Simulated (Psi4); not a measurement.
# doublet TlBr− at 5 levels

We compute a comparison of 5 runs (U-revPBE/def2-TZVPPD, UM06-L/def2-TZVPPD, UPBE0/def2-TZVPPD, USVWN5/def2-TZVPPD, UTPSS/def2-TZVPPD) of doublet TlBr−. 

The calculation is run with Psi4 1.11.

**1. The system as given**

TlBr−: 2 atoms, total charge -1, spin state doublet. As SMILES of the parent species, `[Br][Tl]`. The bond length is the one measured for the parent species. That shape belongs to the parent species and isn't relaxed for this state.

Bond lengths: Br1–Tl2 2.618 Å.

**2. A single-point energy at U-revPBE/def2-TZVPPD (core potential) (run 1)**

input.in reads:

```
memory 1600 mb

molecule mol {
  -1 2
  Br
  Tl 1 R2

  R2 = 2.618191
  units angstrom
  symmetry c1
  no_reorient
  no_com
}

set {
  basis def2-TZVPPD
  reference uks
  puream true
  e_convergence 1e-09
  d_convergence 1e-08
  scf_type pk
  dft_radial_points 99
  dft_spherical_points 590
  maxiter 200
}

e, wfn = energy('revpbe', return_wfn=True)
oeprop(wfn, 'WIBERG_LOWDIN_INDICES', 'QUADRUPOLE', 'MULLIKEN_CHARGES', title='REVPBE')
```

On the command line:

```sh
$ psi4 input.in input.out -n 1
```

input.out:

```text
[...]
    !!!  WARNING: ECP capability is in beta. Please check occupations closely.  !!!
[...]
  Running in c1 symmetry.
[...]
  Nuclear repulsion =  148.554956396401195
[...]
  Multiplicity = 2
[...]
  Nalpha       = 29
  Nbeta        = 28
[...]
    Number of basis functions: 113
[...]
   @UKS iter   1: -2745.90972106640129   -1.56922e+00   1.57517e-02 DIIS/ADIIS
[...]
   @UKS iter  13: -2746.63232060951441   -1.25510e-10   8.64640e-09 DIIS
[...]
   @S^2 Observed:                7.516346707E-01
[...]
    Orbital Energies [Eh]
    ---------------------
    Alpha Occupied:
       1A   -480.824211     2A    -61.604898     3A    -55.508200
       4A    -55.507530     5A    -55.507218     6A     -8.200870
       7A     -6.069743     8A     -6.067498     9A     -6.066479
      10A     -4.647443    11A     -2.661435    12A     -2.655936
      13A     -2.654658    14A     -2.270990    15A     -2.270515
      16A     -2.269790    17A     -2.268094    18A     -2.268034
      19A     -0.493473    20A     -0.387932    21A     -0.387835
      22A     -0.386005    23A     -0.381619    24A     -0.379763
      25A     -0.189004    26A     -0.073746    27A     -0.071648
      28A     -0.059136    29A      0.066976
    Alpha Virtual:
[...]
  @UKS Final Energy: -2746.63232060951441
   => Energetics <=
    Nuclear Repulsion Energy =            148.5549563964011952
    One-Electron Energy =               -4191.7704060135856707
    Two-Electron Energy =                1402.8842521457345356
    DFT Exchange-Correlation Energy =    -106.3011231380645825
    Empirical Dispersion Energy =           0.0000000000000000
    VV10 Nonlocal Energy =                  0.0000000000000000
    Total Energy =                      -2746.6323206095144087
[...]
 Multipole Moments:
 ------------------------------------------------------------------------------------
     Multipole            Electronic (a.u.)      Nuclear  (a.u.)        Total (a.u.)
 ------------------------------------------------------------------------------------
 L = 1.  Multiply by 2.5417464519 to convert [e a0] to [Debye]
 Dipole X            :         -0.0000011            0.0000000           -0.0000011
 Dipole Y            :          0.0000008            0.0000000            0.0000008
 Dipole Z            :         96.6186730          -96.1467642            0.4719088
 Magnitude           :                                                    0.4719088
 L = 2.  Multiply by 1.3450342976 to convert [e a0^2] to [Debye ang]
 Quadrupole XX       :        -39.3404612            0.0000000          -39.3404612
 Quadrupole XY       :          3.5361391            0.0000000            3.5361391
[...]
  Mulliken Charges: (a.u.)
   Center  Symbol    Alpha    Beta     Spin     Total
       1    BR    17.81335 17.82104 -0.00769 -0.63439
       2    TL    11.18665 10.17896  1.00769 -0.36561
   Total alpha = 29.00000, Total beta = 28.00000, Total charge = -1.00000
  Wiberg Bond Indices using Orthogonal Lowdin Orbitals:
  Total Bond Index:
  Irrep: 1 Size: 2 x 2
                 1                   2
[...]
```

It took 11 s on 1 thread of AMD EPYC 9R45 (Zen 5), shared host; peak memory 0.65 GiB.

**3. Energy and forces at UM06-L/def2-TZVPPD (core potential) (run 2)**

run.py reads:

```python
import psi4

psi4.set_memory(1600000000)
psi4.set_num_threads(1)
psi4.core.set_output_file('output.dat', False)

geom = psi4.geometry("""
-1 2
Br
Tl 1 2.618191
symmetry c1
no_reorient
no_com
""")

options = {'basis': 'def2-TZVPPD', 'reference': 'uks', 'puream': True, 'e_convergence': 1e-09, 'd_convergence': 1e-08, 'scf_type': 'pk', 'dft_radial_points': 99, 'dft_spherical_points': 590, 'maxiter': 200}
psi4.set_options(options)

result = psi4.gradient("m06-l")
print('gradient / Eh bohr^-1')
print(result.np.round(6))
```

On the command line:

```sh
$ python run.py
```

output.dat:

```text
[...]
    !!!  WARNING: ECP capability is in beta. Please check occupations closely.  !!!
[...]
  Running in c1 symmetry.
[...]
  Nuclear repulsion =  148.554956396401195
[...]
  Multiplicity = 2
[...]
  Nalpha       = 29
  Nbeta        = 28
[...]
    Number of basis functions: 113
[...]
   @UKS iter   1: -2746.09281990813270   -1.67238e+00   1.54756e-02 DIIS/ADIIS
[...]
   @UKS iter  16: -2746.77427172973785    1.81899e-12   8.76211e-09 DIIS
[...]
   @S^2 Observed:                7.514844141E-01
[...]
    Orbital Energies [Eh]
    ---------------------
    Alpha Occupied:
       1A   -481.893995     2A    -62.152675     3A    -55.857020
       4A    -55.856539     5A    -55.856291     6A     -8.477136
       7A     -6.244105     8A     -6.242265     9A     -6.241238
      10A     -4.725003    11A     -2.726549    12A     -2.721060
      13A     -2.719358    14A     -2.316652    15A     -2.316311
      16A     -2.315573    17A     -2.314191    18A     -2.314118
      19A     -0.517261    20A     -0.408236    21A     -0.408102
      22A     -0.406587    23A     -0.402499    24A     -0.400015
      25A     -0.190351    26A     -0.080525    27A     -0.079905
      28A     -0.062827    29A      0.071298
    Alpha Virtual:
[...]
  @UKS Final Energy: -2746.77427172973785
   => Energetics <=
    Nuclear Repulsion Energy =            148.5549563964011952
    One-Electron Energy =               -4192.8990475393848101
    Two-Electron Energy =                1404.1213155714058303
    DFT Exchange-Correlation Energy =    -106.5514961581602194
    Empirical Dispersion Energy =           0.0000000000000000
    VV10 Nonlocal Energy =                  0.0000000000000000
    Total Energy =                      -2746.7742717297378476
[...]
 Multipole Moments:
 ------------------------------------------------------------------------------------
     Multipole            Electronic (a.u.)      Nuclear  (a.u.)        Total (a.u.)
 ------------------------------------------------------------------------------------
 L = 1.  Multiply by 2.5417464519 to convert [e a0] to [Debye]
 Dipole X            :         -0.0000005            0.0000000           -0.0000005
 Dipole Y            :          0.0000002            0.0000000            0.0000002
 Dipole Z            :         96.4860560          -96.1467642            0.3392918
 Magnitude           :                                                    0.3392918
[...]
  -Total Gradient:
     Atom            X                  Y                   Z
    ------   -----------------  -----------------  -----------------
       1       -0.000000001774     0.000000004217     0.031670794148
       2        0.000000001535    -0.000000003873    -0.030325076001
[...]
```

Standard output:

```text
gradient / Eh bohr^-1
[[-0.        0.        0.031671]
 [ 0.       -0.       -0.030325]]
```

Run time: 43 s. Hardware: 1 thread of AMD EPYC 9R45 (Zen 5), shared host; peak memory 0.66 GiB.

Runs 3 to 4 aren't shown in full; the table further down has their settings and results.

**4. A single-point energy at UTPSS/def2-TZVPPD (core potential) (run 5)**

brtl.dat reads:

```
memory 1600 MB

molecule geom {
  -1 2
  Br     0.000000     0.000000     0.000000
  Tl     0.000000     0.000000     2.618191
  symmetry c1
  no_reorient
  no_com
}

set basis def2-TZVPPD
set reference uks
set puream true
set e_convergence 1e-09
set d_convergence 1e-08
set scf_type pk
set dft_radial_points 99
set dft_spherical_points 590
set maxiter 200

result, w = energy('tpss', return_wfn=True)
oeprop(w, 'MAYER_INDICES', 'WIBERG_LOWDIN_INDICES', 'LOWDIN_CHARGES')
print_variables()
```

On the command line:

```sh
$ psi4 brtl.dat brtl.out -n 1
```

brtl.out:

```text
[...]
    !!!  WARNING: ECP capability is in beta. Please check occupations closely.  !!!
[...]
  Running in c1 symmetry.
[...]
  Nuclear repulsion =  148.554956396401195
[...]
  Multiplicity = 2
[...]
  Nalpha       = 29
  Nbeta        = 28
[...]
    Number of basis functions: 113
[...]
   @UKS iter   1: -2745.92496031488190   -1.59143e+00   1.55763e-02 ADIIS/DIIS
[...]
   @UKS iter  14: -2746.62886055721401   -9.09495e-13   2.48426e-09 DIIS
[...]
   @S^2 Observed:                7.516582296E-01
[...]
    Orbital Energies [Eh]
    ---------------------
    Alpha Occupied:
       1A   -481.514340     2A    -61.731904     3A    -55.564680
       4A    -55.564026     5A    -55.563725     6A     -8.262449
       7A     -6.101637     8A     -6.099443     9A     -6.098468
      10A     -4.671310    11A     -2.679335    12A     -2.673871
      13A     -2.672449    14A     -2.269512    15A     -2.269021
      16A     -2.268320    17A     -2.266632    18A     -2.266571
      19A     -0.503660    20A     -0.389669    21A     -0.389616
      22A     -0.387478    23A     -0.383158    24A     -0.381351
      25A     -0.191817    26A     -0.077523    27A     -0.075728
      28A     -0.061994    29A      0.066052
    Alpha Virtual:
[...]
  @UKS Final Energy: -2746.62886055721401
   => Energetics <=
    Nuclear Repulsion Energy =            148.5549563964011952
    One-Electron Energy =               -4191.7076821318532893
    Two-Electron Energy =                1402.8091344270765148
    DFT Exchange-Correlation Energy =    -106.2852692488387873
    Empirical Dispersion Energy =           0.0000000000000000
    VV10 Nonlocal Energy =                  0.0000000000000000
    Total Energy =                      -2746.6288605572140114
[...]
 Multipole Moments:
 ------------------------------------------------------------------------------------
     Multipole            Electronic (a.u.)      Nuclear  (a.u.)        Total (a.u.)
 ------------------------------------------------------------------------------------
 L = 1.  Multiply by 2.5417464519 to convert [e a0] to [Debye]
 Dipole X            :          0.0000000            0.0000000            0.0000000
 Dipole Y            :          0.0000005            0.0000000            0.0000005
 Dipole Z            :       -106.9467916          103.9009426           -3.0458489
 Magnitude           :                                                    3.0458489
[...]
```

Wall time 27 s (1 thread of AMD EPYC 9R45 (Zen 5), shared host); peak memory 0.66 GiB.

**5. Overview of the runs**

```csv
run,level,task,energy (Eh),HOMO energy (eV),LUMO energy (eV),⟨S²⟩,wall time
1,U-revPBE/def2-TZVPPD (core potential),energy,-2746.632321,1.82,2.08,0.752,11 s
2,UM06-L/def2-TZVPPD (core potential),gradient,-2746.774272,1.94,2.43,0.751,43 s
3,UPBE0/def2-TZVPPD (core potential),energy,-2746.471466,1.21,2.62,0.752,13 s
4,USVWN5/def2-TZVPPD (core potential),energy,-2742.995890,1.76,1.81,0.751,11 s
5,UTPSS/def2-TZVPPD (core potential),energy,-2746.628861,1.80,2.15,0.752,27 s
```

**6. Results**

```
                                 quantity           value
                      run 5: total energy  -2746.62886 Eh
run 5: HOMO energy (highest over α and β)         1.80 eV
 run 5: LUMO energy (lowest over α and β)         2.15 eV
                              run 5: ⟨S²⟩           0.752
```

**Reading.** Totals of different functionals can't be ranked against each other. In runs 1, 2, 3, 4, 5 the HOMO lies above zero, so the outermost electron may be held by the basis alone. All runs together took 1.8 min, the longest 43 s.
